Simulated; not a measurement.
**SbTeS: a single point and what it writes**

All numbers below are computed with an electronic-structure code (DFT, r2SCAN, no spin polarisation, plane waves, PAW).

### Step 1. The system as given

Cell: a = 7.003 Å, b = 6.620 Å, c = 3.911 Å, α = 72.86°, β = 106.18°, γ = 86.72°. First neighbours, in Å: Sb1: 3 Te at 2.62 to 2.73, 2 S at 2.98; Sb2: 3 Te at 2.62 to 2.73, 2 S at 2.98; Te3: 3 Sb at 2.62 to 2.73; Te4: 3 Sb at 2.62 to 2.73; S5: 2 Sb at 2.98; S6: 2 Sb at 2.98.

Coordinates:

```
CELL_PARAMETERS angstrom
7.00300 0.00000 0.00000
0.37848 5.51831 3.63697
-1.08991 -0.93964 3.63697
ATOMIC_POSITIONS crystal
Sb 0.75337 0.51507 0.61913
Sb 0.24663 0.48493 0.38087
Te 0.09445 0.25352 0.92048
Te 0.90555 0.74648 0.07952
S 0.63647 0.20036 0.21804
S 0.36353 0.79964 0.78196
```

The run starts from a saved solution of this cell (checkpoint.read), perhaps found on another mesh.

### Step 2. The run

Input file input.yaml:

```yaml
crystal:
  lattice:
    - [7.003005, 0.0, 0.0]
    - [0.378477, 5.518312, 3.636974]
    - [-1.089915, -0.939642, 3.636974]
  atoms:
    - { symbol: Sb, position: [0.75337, 0.51507, 0.61913] }
    - { symbol: Sb, position: [0.24663, 0.48493, 0.38087] }
    - { symbol: Te, position: [0.09445, 0.25352, 0.92048] }
    - { symbol: Te, position: [0.90555, 0.74648, 0.07952] }
    - { symbol: S, position: [0.63647, 0.20036, 0.21804] }
    - { symbol: S, position: [0.36353, 0.79964, 0.78196] }
kpoints:
  mp_grid: { grid: [3, 3, 5], shift: [0.0, 0.5, 0.5] }
magnetization:
  spin_polarized: false
scf:
  occupations: { method: fermi_dirac, width: 0.131 }
  lower_state_search: "off"
  max_iter: 200
hamiltonian:
  pseudopotentials: { kind: paw }
  xc: r2scan
basis:
  ecutwfc: 500
  fft_grid_basis: typed
output:
  forces: true
  stress: true
  eigenvalues: true
  bader: true
  populations: true
  elf: true
  write_potential: true
  volumetric_format: npy
  dos:
    e_range: [-12, 8]
    de: 0.05
    projected: { site_lists: { S: [S], Sb: [Sb], Te: [Te] } }
checkpoint:
  read: saved_state
```

Q: Estimate wall time and peak memory on 1 thread of an Arm CPU, shared host.

About 88 s, with a peak of 0.83 GiB.
